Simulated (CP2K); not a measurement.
# CH3FGeO (SMILES C[O][Ge][F]) at GFN1-xTB

Aim: the vertical singlet–triplet gap of CH3FGeO at GFN1-xTB, from 2 runs. 

The calculation is run with CP2K 2026.2.

4 further runs of the same task are left out: 4 set aside as unsound or not needed. Runs told in other sessions of the task aren't counted.

## (1) The structure to begin with

The species is CH3FGeO (7 atoms), meant as a singlet with charge 0. SMILES: `C[O][Ge][F]`. The shape is that of a PBE0-D4/def2-TZVP optimisation. This is one conformer, not always the lowest.

Bond lengths: C1–O2 1.413 Å, O2–Ge3 1.764 Å, Ge3–F4 1.768 Å, C1–H5 1.092 Å, C1–H6 1.093 Å, C1–H7 1.093 Å. Angles: C1–O2–Ge3 128.6°, O2–Ge3–F4 99.1°, O2–C1–H5 112.1°, O2–C1–H6 109.1°, O2–C1–H7 109.0°, H5–C1–H6 109.1°, H5–C1–H7 109.1°, H6–C1–H7 108.4°.

## (2) The energy at GFN1-xTB

File molecule.xyz:

```xyz
7

C     -0.504800     0.491500     0.394900
O      0.412400     0.624200    -0.671900
Ge     1.441700    -0.610700    -1.398400
F      0.967400    -1.990600    -0.400200
H     -0.548500    -0.532200     0.773800
H     -0.208000     1.161100     1.206600
H     -1.498700     0.788500     0.049700
```

File mol.inp:

```
&GLOBAL
 PROJECT_NAME mol
 RUN_TYPE ENERGY
 PRINT_LEVEL MEDIUM
&END

&FORCE_EVAL
 METHOD QUICKSTEP
 &DFT
  CHARGE 0
  MULTIPLICITY 1
  &QS
   METHOD XTB
   EPS_DEFAULT 1.0E-10
   &XTB
    GFN_TYPE 1
    CHECK_ATOMIC_CHARGES F
   &END
  &END
  &POISSON
   PERIODIC NONE
   POISSON_SOLVER ANALYTIC
  &END
  &SCF
   SCF_GUESS ATOMIC
   EPS_SCF 1.0E-07
   MAX_SCF 30
   &OT ON
    MINIMIZER DIIS
    PRECONDITIONER FULL_SINGLE_INVERSE
   &END
   &OUTER_SCF
    EPS_SCF 1.0E-07
    MAX_SCF 8
   &END
  &END
  &PRINT
   &MOMENTS
    PERIODIC F
    REFERENCE COM
    MAX_MOMENT 1
   &END
   &MO_CUBES
    NLUMO 3
    NHOMO -1
    WRITE_CUBE F
   &END
   &HIRSHFELD OFF
   &END
  &END
 &END
 &SUBSYS
  &CELL
   ABC [angstrom] 12.9 13.2 12.6
   PERIODIC NONE
  &END
  &TOPOLOGY
   COORD_FILE_NAME molecule.xyz
   COORD_FILE_FORMAT XYZ
   &CENTER_COORDINATES
   &END
  &END
 &END
&END
```

The run is started by

```bash
$ OMP_NUM_THREADS=1 cp2k.psmp mol.inp > mol.out
```

Output, cut to the lines that bear on the results:

```text
CP2K| version string:                                       CP2K version 2026.2
[...]
 GLOBAL| Method name                                                        CP2K
[...]
 GLOBAL| Run type                                                         ENERGY
[...]
                             - Atoms:                                          7
[...]
                             - Spherical basis functions:                     27
[...]
 Number of electrons:                                                         24
[...]
     1 OT DIIS     0.80E-01    0.0     0.23569138       -14.8988930662 -1.49E+01
[...]
    25 OT DIIS     0.80E-01    0.0     0.00000007       -15.2562261050 -3.30E-13
  *** SCF run converged in    25 steps ***
[...]
 TB_DIPOLE| Moment [Debye]          0.98171151       0.65840683      -1.31875174
 TB_DIPOLE| Derivative [a.u.]       0.00000000       0.00000000       0.00000000
[...]
 ENERGY| Total FORCE_EVAL ( QS ) energy [hartree]            -15.256226104992567
[...]
```

It took 1 s on 1 thread of Intel Xeon 6975P-C (Granite Rapids), shared host; peak memory 0.19 GiB.

## (3) The triplet, same level

molecule.xyz is that of step 2.

File mol.inp:

```
&GLOBAL
  PROJECT_NAME mol
  RUN_TYPE ENERGY
  PRINT_LEVEL MEDIUM
&END GLOBAL

&FORCE_EVAL
  METHOD Quickstep
  &DFT
    MULTIPLICITY 3
    LSD T
    &QS
      METHOD XTB
      EPS_DEFAULT 1.0E-10
      &XTB
        GFN_TYPE 1
        CHECK_ATOMIC_CHARGES F
      &END XTB
    &END QS
    # cluster boundary conditions
    &POISSON
      PERIODIC NONE
      POISSON_SOLVER ANALYTIC
    &END POISSON
    &SCF
      SCF_GUESS ATOMIC
      EPS_SCF 1.0E-07
      MAX_SCF 30
      &OT
        MINIMIZER DIIS
        PRECONDITIONER FULL_SINGLE_INVERSE
      &END OT
      &OUTER_SCF
        EPS_SCF 1.0E-07
        MAX_SCF 8
      &END OUTER_SCF
    &END SCF
    # extra output
    &PRINT
      &MOMENTS
        PERIODIC F
        REFERENCE COM
        MAX_MOMENT 1
      &END MOMENTS
      &MO_CUBES
        NLUMO 3
        NHOMO -1
        WRITE_CUBE F
      &END MO_CUBES
      &HIRSHFELD OFF
      &END HIRSHFELD
    &END PRINT
  &END DFT
  &SUBSYS
    # box in angstrom
    &CELL
      ABC 12.9 13.2 12.6
      PERIODIC NONE
    &END CELL
    &TOPOLOGY
      COORD_FILE_NAME molecule.xyz
      COORD_FILE_FORMAT XYZ
      &CENTER_COORDINATES
      &END CENTER_COORDINATES
    &END TOPOLOGY
  &END SUBSYS
&END FORCE_EVAL
```

The run is started by

```bash
$ OMP_NUM_THREADS=1 cp2k.psmp -i mol.inp > mol.out 2>&1
```

Output, cut to the lines that bear on the results:

```text
CP2K| version string:                                       CP2K version 2026.2
[...]
 GLOBAL| Method name                                                        CP2K
[...]
 GLOBAL| Run type                                                         ENERGY
[...]
                             - Atoms:                                          7
[...]
                             - Spherical basis functions:                     27
[...]
 Number of electrons:                                                         13
[...]
     1 OT DIIS     0.80E-01    0.0     0.13991469       -14.5855251444 -1.46E+01
[...]
     7 OT DIIS     0.80E-01    0.0     0.00000006       -15.1101035626 -1.17E-12
  *** SCF run converged in     7 steps ***
[...]
 TB_DIPOLE| Moment [Debye]         -0.12829856       0.84112609      -0.14880863
 TB_DIPOLE| Derivative [a.u.]       0.00000000       0.00000000       0.00000000
[...]
 ENERGY| Total FORCE_EVAL ( QS ) energy [hartree]            -15.110103562636189
[...]
```

It took 1.3 s on 1 thread of Intel Xeon 6975P-C (Granite Rapids), shared host; peak memory 0.19 GiB.

## (4) Summary of results

Level: GFN1-xTB.

| quantity | value |
| --- | --- |
| singlet: total energy | -15.25623 Eh |
| singlet: dipole moment (from atomic charges alone) | 1.77 D |
| singlet: HOMO energy | -11.36 eV |
| singlet: dispersion energy | -4.45 kJ/mol |
| triplet: total energy | -15.11010 Eh |
| triplet: dipole moment (from atomic charges alone) | 0.86 D |
| triplet: HOMO energy (highest over α and β) | -7.68 eV |
| triplet: dispersion energy | -4.45 kJ/mol |
| vertical energy of the triplet above the singlet | 3.976 eV |

What this shows: The method runs without spin polarisation, so open shells lack the exchange term that lowers high spin: such gaps come out too high and can have the wrong sign. At this shape the triplet lies 3.98 eV (384 kJ/mol) above the singlet. The dipole (singlet) comes from point charges on the atoms alone, without atomic dipoles, so it is partial. The dipole (triplet) comes from point charges on the atoms alone, without atomic dipoles, so it is partial.
